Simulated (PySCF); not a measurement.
# C3H5F3Si: core binding energies at several levels of theory

How much do the core binding energies of C3H5F3Si (`FC(F)[C@@]1(F)C[SiH2]1`) depend on the level of theory, and what does each level cost?

Computed with PySCF 2.14.0, with density-fitted response routines of our own, on a single molecule in the gas phase. Atoms are numbered from 0 throughout.

## 1. The starting structure

12 atoms, charge 0, multiplicity 1; geometry from: GFN2-xTB. The atoms were then displaced at random by about 0.01 Å, so the start is not that level's minimum.

Bonds of the start (Å): F0–C1 1.38, C1–F2 1.35, C1–C3 1.54, C3–F4 1.39, C3–C5 1.51, C5–Si6 1.90, Si6–C3 1.89, C1–H7 1.09, C5–H8 1.07, C5–H9 1.08, Si6–H10 1.46, Si6–H11 1.44.

## 2. Geometry optimisation at PBE0-D3(BJ)/def2-SVP

Job settings and geometry (Å):

```
{"job": {"xc": "PBE0", "basis": "def2-SVP", "d3": "d3bj", "grid": 1, "shake": 0.01, "kind": "geom"}, "charge": 0, "multiplicity": 1}
F     -1.834080    -1.543050     0.251610
C     -1.507620    -0.234320    -0.022610
F     -1.659450     0.426760     1.146350
C     -0.051790    -0.141890    -0.528520
F     -0.086410    -0.384950    -1.898190
C      0.759600     1.065470    -0.108020
Si     1.448490    -0.586620     0.532790
H     -2.223760     0.176660    -0.739450
H      1.241970     1.562080    -0.919250
H      0.275700     1.765200     0.563150
H      1.141590    -0.949730     1.912150
H      2.535450    -1.183890    -0.199040
```

The run is started by

```bash
$ OMP_NUM_THREADS=1 python probes_run.py task.json out
```

This one command runs all jobs of the session in turn.

The program printed:

```text
step   0  E = -705.34552229  max force = 0.025771
step   1  E = -705.34995746  max force = 0.011615
step   2  E = -705.35090171  max force = 0.002124
step   3  E = -705.35120617  max force = 0.002678
step   4  E = -705.35143730  max force = 0.003552
step   5  E = -705.35154293  max force = 0.001897
step   6  E = -705.35164017  max force = 0.001673
step   7  E = -705.35168108  max force = 0.001312
step   8  E = -705.35170238  max force = 0.000672
step   9  E = -705.35170583  max force = 0.000200
optimisation converged
```

Wall time 69 s (1 thread of Arm Neoverse V1, shared host); peak memory 0.55 GiB.

Step by step:

```csv
step,energy from step 0 (eV),largest force component (eV/Å)
0,0.0000,1.3252
1,-0.1207,0.5973
2,-0.1464,0.1092
3,-0.1547,0.1377
4,-0.1610,0.1827
5,-0.1638,0.0975
6,-0.1665,0.0860
7,-0.1676,0.0675
8,-0.1682,0.0346
9,-0.1683,0.0103
```

Distances of close pairs at the start and the end, largest changes first:

```csv
bond,before (Å),after (Å),change (Å)
C1–C3,1.544,1.503,-0.041
Si6–H11,1.440,1.481,+0.041
F0–C1,1.376,1.345,-0.031
C5–Si6,1.901,1.870,-0.031
C5–H8,1.066,1.096,+0.029
C3–F4,1.392,1.367,-0.025
Si6–H10,1.459,1.481,+0.022
C1–H7,1.093,1.106,+0.013
```

The next job starts from the end point, and lists it.

```csv
at the end point,value
point group (found at 0.08 Å tolerance),C1
"rotational constants (GHz, main isotopes)","2.910, 1.841, 1.520"
dipole moment (D),1.83
```

## 3. Core-electron binding energies: SCAN, X2C

Job settings and geometry (Å):

```
{"job": {"kind": "xps"}, "charge": 0, "multiplicity": 1}
F     -2.095508    -1.284889    -0.269727
C     -1.516597    -0.075370    -0.160270
F     -1.617042     0.325734     1.130739
C     -0.064693    -0.138961    -0.543466
F      0.047199    -0.414989    -1.877297
C      0.844598     0.973316    -0.041319
Si     1.271266    -0.708539     0.656658
H     -2.076418     0.634992    -0.796965
H      1.509377     1.375817    -0.814069
H      0.386115     1.742341     0.590072
H      0.920892    -1.045885     2.055003
H      2.433338    -1.409446     0.064315
```

Level: delta-SCF UKS SCAN, pcX-2 on the ionised atom, pcseg-1 elsewhere, spin-free X2C.

The program printed:

```text
ground state, core basis on atom 0 (F), 158 functions
  cycle   1  E = -706.88259768  |g| = 7.98e-01
  cycle   2  E = -706.68832700  |g| = 1.35e+00
  cycle   3  E = -706.98710316  |g| = 9.09e-02
  cycle   4  E = -706.98777755  |g| = 6.40e-02
  cycle   5  E = -706.98874763  |g| = 1.03e-02
  cycle   6  E = -706.98877207  |g| = 3.22e-03
  cycle   7  E = -706.98877531  |g| = 1.04e-03
  cycle   8  E = -706.98877345  |g| = 4.38e-04
  E(ground) = -707.01807282 Eh
hole in F 1s of atom 0
  cycle   1  E = -680.61735162  |g| = 2.58e+00
  cycle   2  E = -679.92716880  |g| = 2.40e+00
  cycle   3  E = -681.26599745  |g| = 7.18e-01
  cycle   4  E = -681.44647220  |g| = 3.82e-01
  cycle   5  E = -681.50227191  |g| = 1.11e-01
  cycle   6  E = -681.50596137  |g| = 4.56e-02
  cycle   7  E = -681.50671185  |g| = 1.05e-02
  cycle   8  E = -681.50675340  |g| = 4.77e-03
  cycle   9  E = -681.50676538  |g| = 6.94e-04
  cycle  10  E = -681.50676572  |g| = 3.56e-04
  E(ion) = -681.54274746 Eh   <S^2> = 0.7572   hole on atom = 1.000   binding energy = 693.219 eV
ground state, core basis on atom 1 (C), 158 functions
  cycle   1  E = -706.95077655  |g| = 9.93e-02
  cycle   2  E = -706.94861369  |g| = 1.42e-01
  cycle   3  E = -706.95171387  |g| = 2.05e-02
  cycle   4  E = -706.95176772  |g| = 9.66e-03
  cycle   5  E = -706.95178939  |g| = 1.41e-03
  cycle   6  E = -706.95179026  |g| = 3.74e-04
  E(ground) = -706.97883320 Eh
hole in C 1s of atom 1
  cycle   1  E = -695.53485999  |g| = 1.50e+00
  cycle   2  E = -689.86413904  |g| = 3.36e+00
  cycle   3  E = -695.77993677  |g| = 8.19e-01
  cycle   4  E = -695.97826819  |g| = 5.51e-01
  cycle   5  E = -696.07364820  |g| = 1.33e-01
  cycle   6  E = -696.07978134  |g| = 4.64e-02
  cycle   7  E = -696.08075905  |g| = 1.52e-02
  cycle   8  E = -696.08084694  |g| = 6.94e-03
  cycle   9  E = -696.08086734  |g| = 2.85e-03
  cycle  10  E = -696.08087086  |g| = 1.51e-03
  cycle  11  E = -696.08087233  |g| = 7.07e-04
  cycle  12  E = -696.08087179  |g| = 4.64e-04
  E(ion) = -696.10948572 Eh   <S^2> = 0.7716   hole on atom = 1.000   binding energy = 295.770 eV
ground state, core basis on atom 2 (F), 158 functions
  cycle   1  E = -706.98749333  |g| = 1.18e-01
  cycle   2  E = -706.98711019  |g| = 6.52e-02
  cycle   3  E = -706.98708732  |g| = 6.65e-02
  cycle   4  E = -706.98769726  |g| = 4.67e-03
  cycle   5  E = -706.98769879  |g| = 6.58e-04
  cycle   6  E = -706.98770072  |g| = 2.55e-04
  E(ground) = -707.01704339 Eh
hole in F 1s of atom 2
  cycle   1  E = -680.60780003  |g| = 2.58e+00
  cycle   2  E = -679.23129509  |g| = 2.54e+00
  cycle   3  E = -681.04103792  |g| = 9.60e-01
  cycle   4  E = -681.46157447  |g| = 3.24e-01
  cycle   5  E = -681.48543940  |g| = 1.76e-01
  cycle   6  E = -681.49471633  |g| = 6.19e-02
  cycle   7  E = -681.49604354  |g| = 1.48e-02
  cycle   8  E = -681.49615172  |g| = 5.08e-03
  cycle   9  E = -681.49616582  |g| = 8.93e-04
  cycle  10  E = -681.49616570  |g| = 6.29e-04
  cycle  11  E = -681.49616595  |g| = 1.67e-04
  E(ion) = -681.53162341 Eh   <S^2> = 0.7570   hole on atom = 1.000   binding energy = 693.494 eV
ground state, core basis on atom 3 (C), 158 functions
  cycle   1  E = -706.95108043  |g| = 9.64e-02
  cycle   2  E = -706.94931112  |g| = 1.31e-01
  cycle   3  E = -706.95193790  |g| = 2.13e-02
  cycle   4  E = -706.95199947  |g| = 8.77e-03
  cycle   5  E = -706.95201966  |g| = 1.32e-03
  cycle   6  E = -706.95201922  |g| = 3.88e-04
  E(ground) = -706.97891007 Eh
hole in C 1s of atom 3
  cycle   1  E = -695.61149629  |g| = 1.52e+00
  cycle   2  E = -693.45463138  |g| = 2.58e+00
  cycle   3  E = -696.08011457  |g| = 4.90e-01
  cycle   4  E = -696.13996793  |g| = 3.86e-01
  cycle   5  E = -696.18760092  |g| = 1.09e-01
  cycle   6  E = -696.19181062  |g| = 2.13e-02
  cycle   7  E = -696.19195397  |g| = 1.43e-02
  cycle   8  E = -696.19204278  |g| = 4.21e-03
  cycle   9  E = -696.19205254  |g| = 2.39e-03
  cycle  10  E = -696.19205694  |g| = 1.23e-03
  cycle  11  E = -696.19205766  |g| = 4.42e-04
  E(ion) = -696.21952791 Eh   <S^2> = 0.7750   hole on atom = 1.000   binding energy = 292.778 eV
ground state, core basis on atom 4 (F), 158 functions
  cycle   1  E = -706.98962101  |g| = 1.18e-01
  cycle   2  E = -706.98908788  |g| = 7.32e-02
  cycle   3  E = -706.98917331  |g| = 6.98e-02
  cycle   4  E = -706.98985603  |g| = 4.19e-03
  cycle   5  E = -706.98986091  |g| = 8.50e-04
  cycle   6  E = -706.98986079  |g| = 2.42e-04
  E(ground) = -707.01891898 Eh
hole in F 1s of atom 4
  cycle   1  E = -680.62830016  |g| = 2.58e+00
  cycle   2  E = -680.14270752  |g| = 2.34e+00
  cycle   3  E = -681.31760134  |g| = 6.57e-01
  cycle   4  E = -681.44192687  |g| = 4.35e-01
  cycle   5  E = -681.52579032  |g| = 9.14e-02
  cycle   6  E = -681.52785205  |g| = 4.89e-02
  cycle   7  E = -681.52871975  |g| = 8.44e-03
  cycle   8  E = -681.52874741  |g| = 3.39e-03
  cycle   9  E = -681.52875204  |g| = 1.85e-03
  cycle  10  E = -681.52875338  |g| = 3.16e-04
  E(ion) = -681.56382624 Eh   <S^2> = 0.7574   hole on atom = 1.000   binding energy = 692.668 eV
ground state, core basis on atom 5 (C), 158 functions
  cycle   1  E = -706.94548875  |g| = 8.62e-02
  cycle   2  E = -706.94410954  |g| = 1.14e-01
  cycle   3  E = -706.94608346  |g| = 2.18e-02
  cycle   4  E = -706.94615385  |g| = 6.91e-03
  cycle   5  E = -706.94616321  |g| = 1.33e-03
  cycle   6  E = -706.94616503  |g| = 2.70e-04
  E(ground) = -706.97373141 Eh
hole in C 1s of atom 5
  cycle   1  E = -695.68308995  |g| = 1.51e+00
  cycle   2  E = -694.81865179  |g| = 1.95e+00
  cycle   3  E = -696.19801554  |g| = 4.14e-01
  cycle   4  E = -696.23392850  |g| = 3.07e-01
  cycle   5  E = -696.26306000  |g| = 6.45e-02
  cycle   6  E = -696.26447344  |g| = 1.45e-02
  cycle   7  E = -696.26455066  |g| = 7.15e-03
  cycle   8  E = -696.26457053  |g| = 3.20e-03
  cycle   9  E = -696.26457294  |g| = 1.21e-03
  cycle  10  E = -696.26457464  |g| = 5.81e-04
  cycle  11  E = -696.26457569  |g| = 2.68e-04
  E(ion) = -696.29137728 Eh   <S^2> = 0.7702   hole on atom = 1.000   binding energy = 290.682 eV
ground state, core basis on atom 6 (Si), 169 functions
  cycle   1  E = -707.03930361  |g| = 2.86e-01
  cycle   2  E = -707.03935194  |g| = 3.39e-02
  cycle   3  E = -707.03929396  |g| = 2.91e-02
  cycle   4  E = -707.03944878  |g| = 9.02e-03
  cycle   5  E = -707.03946636  |g| = 1.34e-03
  cycle   6  E = -707.03946988  |g| = 3.11e-04
  E(ground) = -707.02545284 Eh
hole in Si 1s of atom 6
  cycle   1  E = -638.09571507  |g| = 4.35e+00
  cycle   2  E = -638.06816282  |g| = 2.20e+00
  cycle   3  E = -638.61553680  |g| = 9.45e-01
  cycle   4  E = -639.07407331  |g| = 4.19e-01
  cycle   5  E = -639.14973082  |g| = 1.60e-01
  cycle   6  E = -639.15990648  |g| = 4.16e-02
  cycle   7  E = -639.16029066  |g| = 2.28e-02
  cycle   8  E = -639.16048305  |g| = 4.86e-03
  cycle   9  E = -639.16049310  |g| = 1.98e-03
  cycle  10  E = -639.16049428  |g| = 8.09e-04
  cycle  11  E = -639.16049520  |g| = 4.77e-04
  E(ion) = -639.15497607 Eh   <S^2> = 0.7534   hole on atom = 1.000   binding energy = 1846.850 eV
hole in Si 2p of atom 6
  cycle   1  E = -702.75401876  |g| = 1.23e+00
  cycle   2  E = -702.51016590  |g| = 1.19e+00
  cycle   3  E = -702.98799625  |g| = 4.04e-01
  cycle   4  E = -703.07222750  |g| = 1.41e-01
  cycle   5  E = -703.07939426  |g| = 5.75e-02
  cycle   6  E = -703.08076760  |g| = 1.62e-02
  cycle   7  E = -703.08084656  |g| = 6.53e-03
  cycle   8  E = -703.08086104  |g| = 1.97e-03
  cycle   9  E = -703.08086177  |g| = 6.90e-04
  cycle  10  E = -703.08086126  |g| = 3.40e-04
  E(ion) = -703.07888328 Eh   <S^2> = 0.7522   hole on atom = 1.002   binding energy = 107.392 eV
  2p3/2 = 107.160 eV   2p1/2 = 107.783 eV
```


Binding energies by hole, beside the orbital energy of the ground state; the difference holds orbital relaxation and, for a density functional, its self-interaction error:

```csv
hole,stands for,environment,ΔSCF (eV; 2p as the shell's mean),−ε (eV),⟨S²⟩
F1s on F0,F0,fluorine of a CF2 group,693.22,667.2,0.757
C1s on C1,C1,sp3 CH bonded to 2 F,295.77,278.3,0.772
F1s on F2,F2,fluorine of a CF2 group,693.49,667.4,0.757
C1s on C3,C3,three-membered-ring carbon bearing a halogen,292.78,276.2,0.775
F1s on F4,F4,fluorine on an sp3 carbon,692.67,666.9,0.757
C1s on C5,C5,three-membered-ring carbon,290.68,274.1,0.770
Si1s on Si6,Si6,"silicon bonded to 2 C, 2 H, in a 3-membered ring",1846.85,1793.9,0.753
Si2p on Si6,Si6,"silicon bonded to 2 C, 2 H, in a 3-membered ring",107.37,96.7,0.752
```

With the spin-orbit splitting: Si6 2p3/2 107.16, 2p1/2 107.78 eV. The table gives each 2p level as the mean over the whole 2p shell (two parts 2p3/2, one part 2p1/2), which differs a little from the single hole in the log.

## 4. Core holes by ΔSCF: B3LYP, X2C

The job, as its differences from that of step 3:

```diff
@@ -1,2 +1,2 @@
-{"job": {"kind": "xps"}, "charge": 0, "multiplicity": 1}
+{"job": {"kind": "xps", "xc": "B3LYP"}, "charge": 0, "multiplicity": 1}
 F     -2.095508    -1.284889    -0.269727
```

With the program's defaults for keys left out, this is: delta-SCF UKS B3LYP, pcX-2 on the ionised atom, pcseg-1 elsewhere, spin-free X2C.

The program printed:

```text
ground state, core basis on atom 0 (F), 158 functions
  cycle   1  E = -707.02744340  |g| = 7.96e-01
  cycle   2  E = -706.88688080  |g| = 1.24e+00
  cycle   3  E = -707.13423147  |g| = 7.04e-02
  cycle   4  E = -707.13466125  |g| = 5.04e-02
  cycle   5  E = -707.13529314  |g| = 5.90e-03
  cycle   6  E = -707.13530246  |g| = 1.72e-03
  cycle   7  E = -707.13530346  |g| = 5.21e-04
  cycle   8  E = -707.13530327  |g| = 9.26e-05
  E(ground) = -707.13495627 Eh
hole in F 1s of atom 0
  cycle   1  E = -680.77529333  |g| = 2.60e+00
  cycle   2  E = -680.57913975  |g| = 2.23e+00
  cycle   3  E = -681.58513636  |g| = 4.76e-01
  cycle   4  E = -681.62629140  |g| = 3.33e-01
  cycle   5  E = -681.67074834  |g| = 4.50e-02
  cycle   6  E = -681.67125198  |g| = 2.25e-02
  cycle   7  E = -681.67143941  |g| = 3.63e-03
  cycle   8  E = -681.67144433  |g| = 1.27e-03
  cycle   9  E = -681.67144536  |g| = 2.70e-04
  E(ion) = -681.67129943 Eh   <S^2> = 0.7549   hole on atom = 1.000   binding energy = 692.901 eV
ground state, core basis on atom 1 (C), 158 functions
  cycle   1  E = -707.09117785  |g| = 7.92e-02
  cycle   2  E = -707.09014462  |g| = 1.06e-01
  cycle   3  E = -707.09190588  |g| = 1.06e-02
  cycle   4  E = -707.09192090  |g| = 5.77e-03
  cycle   5  E = -707.09192604  |g| = 5.69e-04
  cycle   6  E = -707.09192596  |g| = 1.49e-04
  E(ground) = -707.09182161 Eh
hole in C 1s of atom 1
  cycle   1  E = -695.67949600  |g| = 1.51e+00
  cycle   2  E = -691.89721191  |g| = 3.04e+00
  cycle   3  E = -696.02355168  |g| = 6.53e-01
  cycle   4  E = -696.15953620  |g| = 4.11e-01
  cycle   5  E = -696.21588495  |g| = 1.04e-01
  cycle   6  E = -696.21967657  |g| = 3.01e-02
  cycle   7  E = -696.22003563  |g| = 9.33e-03
  cycle   8  E = -696.22007054  |g| = 3.35e-03
  cycle   9  E = -696.22007645  |g| = 1.46e-03
  cycle  10  E = -696.22007771  |g| = 7.45e-04
  cycle  11  E = -696.22007754  |g| = 2.54e-04
  E(ion) = -696.21996933 Eh   <S^2> = 0.7615   hole on atom = 1.000   binding energy = 295.838 eV
ground state, core basis on atom 2 (F), 158 functions
  cycle   1  E = -707.13419302  |g| = 8.52e-02
  cycle   2  E = -707.13391017  |g| = 5.87e-02
  cycle   3  E = -707.13418730  |g| = 3.82e-02
  cycle   4  E = -707.13439345  |g| = 2.02e-03
  cycle   5  E = -707.13439351  |g| = 6.66e-04
  cycle   6  E = -707.13439431  |g| = 7.12e-05
  E(ground) = -707.13395782 Eh
hole in F 1s of atom 2
  cycle   1  E = -680.76657751  |g| = 2.60e+00
  cycle   2  E = -680.68507268  |g| = 2.17e+00
  cycle   3  E = -681.60216488  |g| = 4.36e-01
  cycle   4  E = -681.61968789  |g| = 3.57e-01
  cycle   5  E = -681.66103589  |g| = 3.21e-02
  cycle   6  E = -681.66127300  |g| = 1.89e-02
  cycle   7  E = -681.66144992  |g| = 2.18e-03
  cycle   8  E = -681.66145290  |g| = 9.87e-04
  cycle   9  E = -681.66145296  |g| = 3.47e-04
  E(ion) = -681.66120442 Eh   <S^2> = 0.7548   hole on atom = 1.000   binding energy = 693.149 eV
ground state, core basis on atom 3 (C), 158 functions
  cycle   1  E = -707.09075349  |g| = 7.11e-02
  cycle   2  E = -707.08988405  |g| = 9.22e-02
  cycle   3  E = -707.09131271  |g| = 1.20e-02
  cycle   4  E = -707.09133628  |g| = 3.66e-03
  cycle   5  E = -707.09134035  |g| = 7.64e-04
  cycle   6  E = -707.09133953  |g| = 1.58e-04
  E(ground) = -707.09088212 Eh
hole in C 1s of atom 3
  cycle   1  E = -695.75782897  |g| = 1.53e+00
  cycle   2  E = -694.66703333  |g| = 2.19e+00
  cycle   3  E = -696.28248595  |g| = 3.71e-01
  cycle   4  E = -696.31416693  |g| = 2.37e-01
  cycle   5  E = -696.33112032  |g| = 4.27e-02
  cycle   6  E = -696.33184338  |g| = 1.01e-02
  cycle   7  E = -696.33188680  |g| = 3.35e-03
  cycle   8  E = -696.33189186  |g| = 1.51e-03
  cycle   9  E = -696.33189456  |g| = 6.25e-04
  cycle  10  E = -696.33189436  |g| = 2.67e-04
  E(ion) = -696.33139459 Eh   <S^2> = 0.7625   hole on atom = 1.000   binding energy = 292.781 eV
ground state, core basis on atom 4 (F), 158 functions
  cycle   1  E = -707.13564079  |g| = 8.77e-02
  cycle   2  E = -707.13512435  |g| = 7.23e-02
  cycle   3  E = -707.13572125  |g| = 3.83e-02
  cycle   4  E = -707.13595039  |g| = 2.62e-03
  cycle   5  E = -707.13595274  |g| = 7.64e-04
  cycle   6  E = -707.13595351  |g| = 9.47e-05
  E(ground) = -707.13555104 Eh
hole in F 1s of atom 4
  cycle   1  E = -680.78537668  |g| = 2.60e+00
  cycle   2  E = -680.56111150  |g| = 2.25e+00
  cycle   3  E = -681.59929695  |g| = 4.73e-01
  cycle   4  E = -681.64502476  |g| = 3.27e-01
  cycle   5  E = -681.69272055  |g| = 4.63e-02
  cycle   6  E = -681.69327722  |g| = 2.38e-02
  cycle   7  E = -681.69347890  |g| = 3.96e-03
  cycle   8  E = -681.69348624  |g| = 8.76e-04
  cycle   9  E = -681.69348571  |g| = 4.29e-04
  E(ion) = -681.69299186 Eh   <S^2> = 0.7551   hole on atom = 1.000   binding energy = 692.327 eV
ground state, core basis on atom 5 (C), 158 functions
  cycle   1  E = -707.08637396  |g| = 5.92e-02
  cycle   2  E = -707.08588026  |g| = 6.93e-02
  cycle   3  E = -707.08666005  |g| = 1.43e-02
  cycle   4  E = -707.08669715  |g| = 3.52e-03
  cycle   5  E = -707.08669853  |g| = 4.97e-04
  E(ground) = -707.08641113 Eh
hole in C 1s of atom 5
  cycle   1  E = -695.83009540  |g| = 1.52e+00
  cycle   2  E = -695.15996208  |g| = 1.85e+00
  cycle   3  E = -696.36469966  |g| = 3.14e-01
  cycle   4  E = -696.39137222  |g| = 1.93e-01
  cycle   5  E = -696.40281432  |g| = 3.70e-02
  cycle   6  E = -696.40331338  |g| = 7.79e-03
  cycle   7  E = -696.40334105  |g| = 2.47e-03
  cycle   8  E = -696.40334533  |g| = 1.31e-03
  cycle   9  E = -696.40334634  |g| = 5.47e-04
  cycle  10  E = -696.40334623  |g| = 1.94e-04
  E(ion) = -696.40310338 Eh   <S^2> = 0.7613   hole on atom = 1.000   binding energy = 290.708 eV
ground state, core basis on atom 6 (Si), 169 functions
  cycle   1  E = -707.15253849  |g| = 1.64e-01
  cycle   2  E = -707.15260238  |g| = 3.67e-02
  cycle   3  E = -707.15259870  |g| = 2.70e-02
  cycle   4  E = -707.15272716  |g| = 9.10e-03
  cycle   5  E = -707.15274694  |g| = 1.07e-03
  cycle   6  E = -707.15275026  |g| = 2.31e-04
  E(ground) = -707.15251560 Eh
hole in Si 1s of atom 6
  cycle   1  E = -638.24865808  |g| = 4.39e+00
  cycle   2  E = -638.47825010  |g| = 2.07e+00
  cycle   3  E = -639.01940975  |g| = 7.48e-01
  cycle   4  E = -639.26971501  |g| = 3.43e-01
  cycle   5  E = -639.32699260  |g| = 9.72e-02
  cycle   6  E = -639.33113953  |g| = 2.24e-02
  cycle   7  E = -639.33126327  |g| = 1.11e-02
  cycle   8  E = -639.33130594  |g| = 1.69e-03
  cycle   9  E = -639.33130702  |g| = 6.89e-04
  cycle  10  E = -639.33130756  |g| = 2.79e-04
  E(ion) = -639.33102633 Eh   <S^2> = 0.7522   hole on atom = 1.000   binding energy = 1845.517 eV
hole in Si 2p of atom 6
  cycle   1  E = -702.87663736  |g| = 1.23e+00
  cycle   2  E = -702.81371591  |g| = 1.06e+00
  cycle   3  E = -703.16628353  |g| = 2.73e-01
  cycle   4  E = -703.20293073  |g| = 1.05e-01
  cycle   5  E = -703.20746723  |g| = 3.34e-02
  cycle   6  E = -703.20795547  |g| = 9.02e-03
  cycle   7  E = -703.20798216  |g| = 1.78e-03
  cycle   8  E = -703.20798463  |g| = 7.75e-04
  cycle   9  E = -703.20798421  |g| = 3.32e-04
  E(ion) = -703.20769646 Eh   <S^2> = 0.7523   hole on atom = 1.002   binding energy = 107.344 eV
  2p3/2 = 107.154 eV   2p1/2 = 107.773 eV
```


Binding energies by hole, beside the orbital energy of the ground state; the difference holds orbital relaxation and, for a density functional, its self-interaction error:

```csv
hole,stands for,environment,ΔSCF (eV; 2p as the shell's mean),−ε (eV),⟨S²⟩
F1s on F0,F0,fluorine of a CF2 group,692.90,672.6,0.755
C1s on C1,C1,sp3 CH bonded to 2 F,295.84,281.7,0.762
F1s on F2,F2,fluorine of a CF2 group,693.15,672.8,0.755
C1s on C3,C3,three-membered-ring carbon bearing a halogen,292.78,279.5,0.762
F1s on F4,F4,fluorine on an sp3 carbon,692.33,672.3,0.755
C1s on C5,C5,three-membered-ring carbon,290.71,277.4,0.761
Si1s on Si6,Si6,"silicon bonded to 2 C, 2 H, in a 3-membered ring",1845.52,1803.3,0.752
Si2p on Si6,Si6,"silicon bonded to 2 C, 2 H, in a 3-membered ring",107.36,99.3,0.752
```

With the spin-orbit splitting: Si6 2p3/2 107.15, 2p1/2 107.77 eV. The table gives each 2p level as the mean over the whole 2p shell (two parts 2p3/2, one part 2p1/2), which differs a little from the single hole in the log.

(Part 1 of 4 ends here.)
